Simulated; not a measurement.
# YSb: a single-point run

Aim: a sound single-point run of YSb. The structure is shown as the input types it.

Program: an electronic-structure code. Level of theory: density functional or hybrid calculation with the settings of its input, plane waves (as first typed). These are calculated values, not measurements.

1 further run of the same task is left out (it didn't finish). Runs told in other sessions of the task aren't counted.

## (1) The system as given

The structure is cubic, space group Fm-3m (No. 225). The conventional cell has a = 6.210 Å, b = 6.210 Å, c = 6.210 Å, α = 90.00°, β = 90.00°, γ = 90.00°. Y (site symmetry m-3m) has 6 Sb at 3.10 Å in its first shell of neighbours. Around Sb (site symmetry m-3m) lie 6 Y at 3.10 Å.

The input asks for a charge of +1 e on the cell.

Coordinates:

```
CELL_PARAMETERS angstrom
0.00000 3.10493 3.10493
3.10493 0.00000 3.10493
3.10493 3.10493 0.00000
ATOMIC_POSITIONS crystal
Y 0.00000 0.00000 0.00000
Sb 0.50000 0.50000 0.50000
```

## (2) Input and run

input.yaml

```yaml
crystal:
  lattice:
    - [0.0, 3.1049348275, 3.1049348275]
    - [3.1049348275, 0.0, 3.1049348275]
    - [3.1049348275, 3.1049348275, 0.0]
  atoms:
    - { symbol: "Y", position: [0.0, 0.0, 0.0] }
    - { symbol: Sb, position: [0.5, 0.5, 0.5] }
kpoints:
  mp_grid: { grid: [6, 6, 6] }
hamiltonian:
  xc: r2scan
scf:
  occupations: { method: fermi_dirac, width: 0.02 }
  n_extra_bands: 4
  max_iter: 94
output:
  forces: true
  stress: true
  eigenvalues: true
total_charge: 1
```

Launch:

```console
$ dft run input.yaml --threads 4 --pin off --max-ram 3686MiB --backend cpu --events-out ev --progress --plain --runs-dir out
```

**Question.** How will this run end, and is anything wrong with its input?

This run ends as converged. Convergence says nothing about whether the input makes sense.

The suspect setting: total_charge is 1. The typed charge changes the electron count, so this is no longer the system that was meant.

To check: delete total_charge (the default then holds).

Time and hardware: of two timed runs behind this (inputs of 2 atoms), the shorter needed 2.1 s of wall time and the longer 2.4 s, on 4 threads of Arm Neoverse N1. Among them: r2SCAN single point, 2.1 s. The hosts were shared with other jobs. The program was a development build.
